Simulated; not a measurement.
# Scandium, beta-Sn type under PBEsol: from relaxation to bulk modulus, part 2 of 2

Aim: take scandium in the beta-Sn type structure, relax it, solve it on a dense k-mesh, then scale the cell to 7 volumes from 88 to 112 % of the relaxed one and try a fit of the equation of state. Spin polarisation is left out. The k-meshes are 11×11×8 for the relaxation; 19×19×13 for the dense run; 13×13×9 for the volumes.

DFT, PBEsol, plane waves (420 eV) with PAW, scalar-relativistic. The steps go on from the part before.

### Step 6. Equation of state: 96 %

input.yaml

```yaml
crystal:
  lattice:
    - [-2.7353857052, 2.7351140416, 1.5155067078]
    - [2.7351140416, -2.7353857052, 1.5155067078]
    - [2.735248189, 2.735248189, -1.5160042601]
  atoms:
    - { symbol: Sc, position: [0.9999954063, 4.5937e-06, 0.0] }
    - { symbol: Sc, position: [0.7500045937, 0.2499954063, 0.5] }
hamiltonian:
  xc: pbesol
  pseudopotentials:
    kind: paw
    paw:
      Sc: "pseudopotentials/Sc.paw"
basis:
  ecutwfc: 420
  fft_grid_basis: typed
kpoints:
  mp_grid: { grid: [13, 13, 9], shift: [0, 0, 0] }
magnetization:
  spin_polarized: false
scf:
  occupations: { method: fermi_dirac, width: 0.1 }
  lower_state_search: "off"
output:
  stress: true
```

What it wrote (excerpt; [...] marks lines left out):

```text
Warning: <dir> the record states the generating functional pbe (its physics header spells it `PBE`), which answers neither for hamiltonian.xc's functional nor for the pbesol family's — results may be inconsistent (PPs are generated against a specific XC)
Warning: RAYON_NUM_THREADS=2 ignored (pool sized by the plan → 2); use --threads N
[...]
Pseudopotentials: kind: paw
Pseudopotential: Sc, paw, valence charge 11, recommended cutoff 420 eV (normal), <dir>
Functional definition: PBEsol
[...]
Crystal: 2 atoms, lattice volume = 45.351 Å³
Basis set: ecut = 420 eV, 869 PW (Γ)
Bands: 15, of which v1, the nominal top of the filled ones, is band 11 counted from 1 (10 counted from 0)
Symmetry: 4 space group operations
Space group: C2/c (ITA 15), of the structure as read, at distance tolerance 3.6e-5 Å
k-points: 413 of 1521
[...]
SCF iter   1: F=—  HF=-4221.974544 eV  |F-HF|=—  |Δ(HF+E_count)|=         —  Δρ=4.58e-3  dr2=7.70e-3  ethr=1.77e-3  ⟨swp⟩=3.2  Hψ=26573  notcnv=0
[...]
SCF iter   6: F=-4221.971619 eV  HF=-4221.971619 eV  |F-HF|=8.19e-11  |Δ(HF+E_count)|=   5.59e-9  Δρ=1.57e-6  dr2=4.40e-10  ethr=1.57e-10  ⟨swp⟩=1.3  Hψ=19661  notcnv=0
[...]
SCF converged after 6 iterations
Free energy (F): -4221.971619 eV
[...]
E sigma→0 (E₀):  -4221.907325 eV
Entropy (-TS):   -0.128588 eV (-64.294 meV/atom)
Fermi energy:    10.123407 eV
[...]
--- Stress (GPa, compression-positive) ---
        1.843673       0.000413       0.000630
        0.000413       1.843673       0.000630
        0.000630       0.000630       2.446177
  P = ⅓ Tr σ = 2.0445 GPa (20.445 kbar)
```

Wall time 5.2 s (2 threads of Intel Xeon Platinum 8375C at 2.90GHz (Ice Lake), shared host); peak memory 0.65 GiB.

### Step 7. Equation of state: 100 %

input.yaml: that of step 6 with these lines changed.

```diff
@@ -2,5 +2,5 @@
   lattice:
-    - [-2.7353857052, 2.7351140416, 1.5155067078]
-    - [2.7351140416, -2.7353857052, 1.5155067078]
-    - [2.735248189, 2.735248189, -1.5160042601]
+    - [-2.7728613991, 2.7725860137, 1.5362696537]
+    - [2.7725860137, -2.7728613991, 1.5362696537]
+    - [2.772721999, 2.772721999, -1.5367740227]
   atoms:
@@ -26 +26,5 @@
   stress: true
+  write_density: true
+  write_potential: true
+  elf: true
+  volumetric_format: npy
```

What it wrote (excerpt; [...] marks lines left out):

```text
Warning: <dir> the record states the generating functional pbe (its physics header spells it `PBE`), which answers neither for hamiltonian.xc's functional nor for the pbesol family's — results may be inconsistent (PPs are generated against a specific XC)
Warning: RAYON_NUM_THREADS=2 ignored (pool sized by the plan → 2); use --threads N
[...]
[... 3 set-up lines as earlier in the session ...]
[...]
Crystal: 2 atoms, lattice volume = 47.241 Å³
Basis set: ecut = 420 eV, 893 PW (Γ)
Bands: 15, of which v1, the nominal top of the filled ones, is band 11 counted from 1 (10 counted from 0)
[... 2 set-up lines as earlier in the session ...]
k-points: 413 of 1521
[...]
SCF iter   1: F=—  HF=-4221.986517 eV  |F-HF|=—  |Δ(HF+E_count)|=         —  Δρ=4.53e-3  dr2=8.41e-3  ethr=1.77e-3  ⟨swp⟩=3.1  Hψ=26512  notcnv=0
[...]
SCF iter   6: F=-4221.983307 eV  HF=-4221.983307 eV  |F-HF|=4.27e-11  |Δ(HF+E_count)|=   7.02e-9  Δρ=1.58e-6  dr2=4.85e-10  ethr=1.85e-10  ⟨swp⟩=3.8  Hψ=31793  notcnv=0
[...]
SCF converged after 6 iterations
Free energy (F): -4221.983307 eV
[...]
E sigma→0 (E₀):  -4221.917050 eV
Entropy (-TS):   -0.132516 eV (-66.258 meV/atom)
Fermi energy:    9.635115 eV
[...]
--- Stress (GPa, compression-positive) ---
       -0.009252      -0.000162       0.000778
       -0.000162      -0.009252       0.000778
        0.000778       0.000778      -0.000126
  P = ⅓ Tr σ = -0.0062 GPa (-0.062 kbar)
--- Band table (eV; the first three rows and the last of 413) ---
  k-point 0: bands = ["-39.6786", "-39.4941", "-18.6371", "-18.6370", "-18.0822", "-18.0821", "-18.0760", "-18.0675", "4.5311", "7.9301", "9.5208", "9.7241", "10.4677", "12.4678", "12.4678"]
[...]
```

Run time: 7.3 s. Hardware: 2 threads of Intel Xeon Platinum 8375C at 2.90GHz (Ice Lake), shared host; peak memory 0.66 GiB.

### Step 8. Equation of state: 104 %

input.yaml: that of step 7 with these lines changed.

```diff
@@ -2,5 +2,5 @@
   lattice:
-    - [-2.7728613991, 2.7725860137, 1.5362696537]
-    - [2.7725860137, -2.7728613991, 1.5362696537]
-    - [2.772721999, 2.772721999, -1.5367740227]
+    - [-2.809350602, 2.8090715926, 1.5564860465]
+    - [2.8090715926, -2.809350602, 1.5564860465]
+    - [2.8092093674, 2.8092093674, -1.5569970526]
   atoms:
@@ -26,5 +26 @@
   stress: true
-  write_density: true
-  write_potential: true
-  elf: true
-  volumetric_format: npy
```

What it wrote (excerpt; [...] marks lines left out):

```text
Warning: <dir> the record states the generating functional pbe (its physics header spells it `PBE`), which answers neither for hamiltonian.xc's functional nor for the pbesol family's — results may be inconsistent (PPs are generated against a specific XC)
Warning: RAYON_NUM_THREADS=2 ignored (pool sized by the plan → 2); use --threads N
[...]
[... 3 set-up lines as earlier in the session ...]
[...]
Crystal: 2 atoms, lattice volume = 49.131 Å³
Basis set: ecut = 420 eV, 949 PW (Γ)
Bands: 15, of which v1, the nominal top of the filled ones, is band 11 counted from 1 (10 counted from 0)
[... 1 set-up line as earlier in the session ...]
Space group: C2/c (ITA 15), of the structure as read, at distance tolerance 3.7e-5 Å
k-points: 413 of 1521
[...]
SCF iter   1: F=—  HF=-4221.976096 eV  |F-HF|=—  |Δ(HF+E_count)|=         —  Δρ=4.46e-3  dr2=8.90e-3  ethr=1.77e-3  ⟨swp⟩=3.0  Hψ=26521  notcnv=0
[...]
SCF iter   6: F=-4221.972705 eV  HF=-4221.972705 eV  |F-HF|=2.09e-11  |Δ(HF+E_count)|=   7.77e-9  Δρ=1.61e-6  dr2=5.94e-10  ethr=2.07e-10  ⟨swp⟩=1.4  Hψ=19586  notcnv=0
[...]
SCF converged after 6 iterations
Free energy (F): -4221.972705 eV
[...]
E sigma→0 (E₀):  -4221.904585 eV
Entropy (-TS):   -0.136242 eV (-68.121 meV/atom)
Fermi energy:    9.181896 eV
[...]
--- Stress (GPa, compression-positive) ---
       -1.591121      -0.000574       0.000861
       -0.000574      -1.591121       0.000861
        0.000861       0.000861      -2.049174
  P = ⅓ Tr σ = -1.7438 GPa (-17.438 kbar)
```

It took 5.8 s on 2 threads of Intel Xeon Platinum 8375C at 2.90GHz (Ice Lake), shared host; peak memory 0.66 GiB.

### Step 9. Equation of state: 108 %

input.yaml: that of step 8 with these lines changed.

```diff
@@ -2,5 +2,5 @@
   lattice:
-    - [-2.809350602, 2.8090715926, 1.5564860465]
-    - [2.8090715926, -2.809350602, 1.5564860465]
-    - [2.8092093674, 2.8092093674, -1.5569970526]
+    - [-2.8449157776, 2.8446332361, 1.5761904933]
+    - [2.8446332361, -2.8449157776, 1.5761904933]
+    - [2.844772755, 2.844772755, -1.5767079686]
   atoms:
```

What it wrote (excerpt; [...] marks lines left out):

```text
Warning: <dir> the record states the generating functional pbe (its physics header spells it `PBE`), which answers neither for hamiltonian.xc's functional nor for the pbesol family's — results may be inconsistent (PPs are generated against a specific XC)
Warning: RAYON_NUM_THREADS=2 ignored (pool sized by the plan → 2); use --threads N
[...]
[... 3 set-up lines as earlier in the session ...]
[...]
Crystal: 2 atoms, lattice volume = 51.020 Å³
Basis set: ecut = 420 eV, 1005 PW (Γ)
Bands: 15, of which v1, the nominal top of the filled ones, is band 11 counted from 1 (10 counted from 0)
[... 2 set-up lines as earlier in the session ...]
k-points: 413 of 1521
[...]
SCF iter   1: F=—  HF=-4221.946766 eV  |F-HF|=—  |Δ(HF+E_count)|=         —  Δρ=4.37e-3  dr2=9.23e-3  ethr=1.77e-3  ⟨swp⟩=3.0  Hψ=26416  notcnv=0
[...]
SCF iter   6: F=-4221.943224 eV  HF=-4221.943224 eV  |F-HF|=8.46e-11  |Δ(HF+E_count)|=   9.98e-9  Δρ=1.68e-6  dr2=7.42e-10  ethr=2.48e-10  ⟨swp⟩=1.5  Hψ=19568  notcnv=0
[...]
SCF converged after 6 iterations
Free energy (F): -4221.943224 eV
[...]
E sigma→0 (E₀):  -4221.873283 eV
Entropy (-TS):   -0.139882 eV (-69.941 meV/atom)
Fermi energy:    8.760036 eV
[...]
--- Stress (GPa, compression-positive) ---
       -2.940749      -0.000826       0.000878
       -0.000826      -2.940749       0.000878
        0.000878       0.000878      -3.762560
  P = ⅓ Tr σ = -3.2147 GPa (-32.147 kbar)
```

Wall time 5.9 s (2 threads of Intel Xeon Platinum 8375C at 2.90GHz (Ice Lake), shared host); peak memory 0.67 GiB.

### Step 10. Equation of state: 112 %

input.yaml: that of step 9 with these lines changed.

```diff
@@ -2,5 +2,5 @@
   lattice:
-    - [-2.8449157776, 2.8446332361, 1.5761904933]
-    - [2.8446332361, -2.8449157776, 1.5761904933]
-    - [2.844772755, 2.844772755, -1.5767079686]
+    - [-2.879613292, 2.8793273046, 1.5954142232]
+    - [2.8793273046, -2.879613292, 1.5954142232]
+    - [2.8794685251, 2.8794685251, -1.5959380097]
   atoms:
```

What it wrote (excerpt; [...] marks lines left out):

```text
Warning: <dir> the record states the generating functional pbe (its physics header spells it `PBE`), which answers neither for hamiltonian.xc's functional nor for the pbesol family's — results may be inconsistent (PPs are generated against a specific XC)
Warning: RAYON_NUM_THREADS=2 ignored (pool sized by the plan → 2); use --threads N
[...]
[... 3 set-up lines as earlier in the session ...]
[...]
Crystal: 2 atoms, lattice volume = 52.910 Å³
Basis set: ecut = 420 eV, 1045 PW (Γ)
Bands: 15, of which v1, the nominal top of the filled ones, is band 11 counted from 1 (10 counted from 0)
[... 1 set-up line as earlier in the session ...]
Space group: C2/c (ITA 15), of the structure as read, at distance tolerance 3.8e-5 Å
k-points: 413 of 1521
[...]
SCF iter   1: F=—  HF=-4221.901321 eV  |F-HF|=—  |Δ(HF+E_count)|=         —  Δρ=4.25e-3  dr2=9.34e-3  ethr=1.77e-3  ⟨swp⟩=3.0  Hψ=26417  notcnv=0
[...]
SCF iter   6: F=-4221.897775 eV  HF=-4221.897775 eV  |F-HF|=2.82e-11  |Δ(HF+E_count)|=   4.77e-9  Δρ=1.40e-6  dr2=6.71e-10  ethr=1.93e-10  ⟨swp⟩=1.0  Hψ=18990  notcnv=0
[...]
SCF converged after 6 iterations
Free energy (F): -4221.897775 eV
[...]
E sigma→0 (E₀):  -4221.826015 eV
Entropy (-TS):   -0.143519 eV (-71.760 meV/atom)
Fermi energy:    8.366311 eV
[...]
--- Stress (GPa, compression-positive) ---
       -4.090340      -0.000963       0.000837
       -0.000963      -4.090340       0.000837
        0.000837       0.000837      -5.192107
  P = ⅓ Tr σ = -4.4576 GPa (-44.576 kbar)
```

Wall time 6 s (2 threads of Intel Xeon Platinum 8375C at 2.90GHz (Ice Lake), shared host); peak memory 0.67 GiB.

### Step 11. Energy and pressure against volume

All volumes keep the relaxed shape and fractional coordinates.

| V (Å³/atom) | E − E₀ (meV/atom) | P from the stress (GPa) | P from the fit (GPa) |
| --- | --- | --- | --- |
| 20.786 | 56.2 | 7.33 | 7.11 |
| 21.731 | 22.8 | 4.47 | 4.27 |
| 22.676 | 4.9 | 2.04 | 1.87 |
| 23.620 | 0.0 | -0.01 | -0.17 |
| 24.565 | 6.3 | -1.74 | -1.90 |
| 25.510 | 21.9 | -3.21 | -3.37 |
| 26.455 | 45.6 | -4.46 | -4.62 |

Fit (Birch-Murnaghan, third order): V₀ = 23.537 Å³/atom, B₀ = 47 GPa, B₀′ = 3.1, largest residual 0.01 meV/atom.

The fit is made to E(σ → 0), while the stress belongs to the free energy F; that is one source of the offset between the two pressures.

### Step 12. What came out

What follows sums up all 2 parts.

```
                      quantity                                   value
space group (spins left aside)                      I4_1/amd (No. 141)
             conventional cell  a = 5.545 Å, c = 3.073 Å (c/a = 0.554)
                        volume                          23.620 Å³/atom
             shortest distance                                 2.877 Å
               gap on the mesh            none (levels filled in part)
               relative to hcp                           +412 meV/atom
                   V₀, B₀, B₀′             23.537 Å³/atom, 47 GPa, 3.1
```

In words: Against the reference form of scandium (hcp, computed apart with the same settings) it stands 412 meV/atom higher, so it is far from stable. No gap shows: it is a metal or semimetal at this level. The fitted modulus is 47 GPa; letting shape and positions relax at each volume could only lower it. The symmetry was held, so the structure may be unstable against distortions that break it.
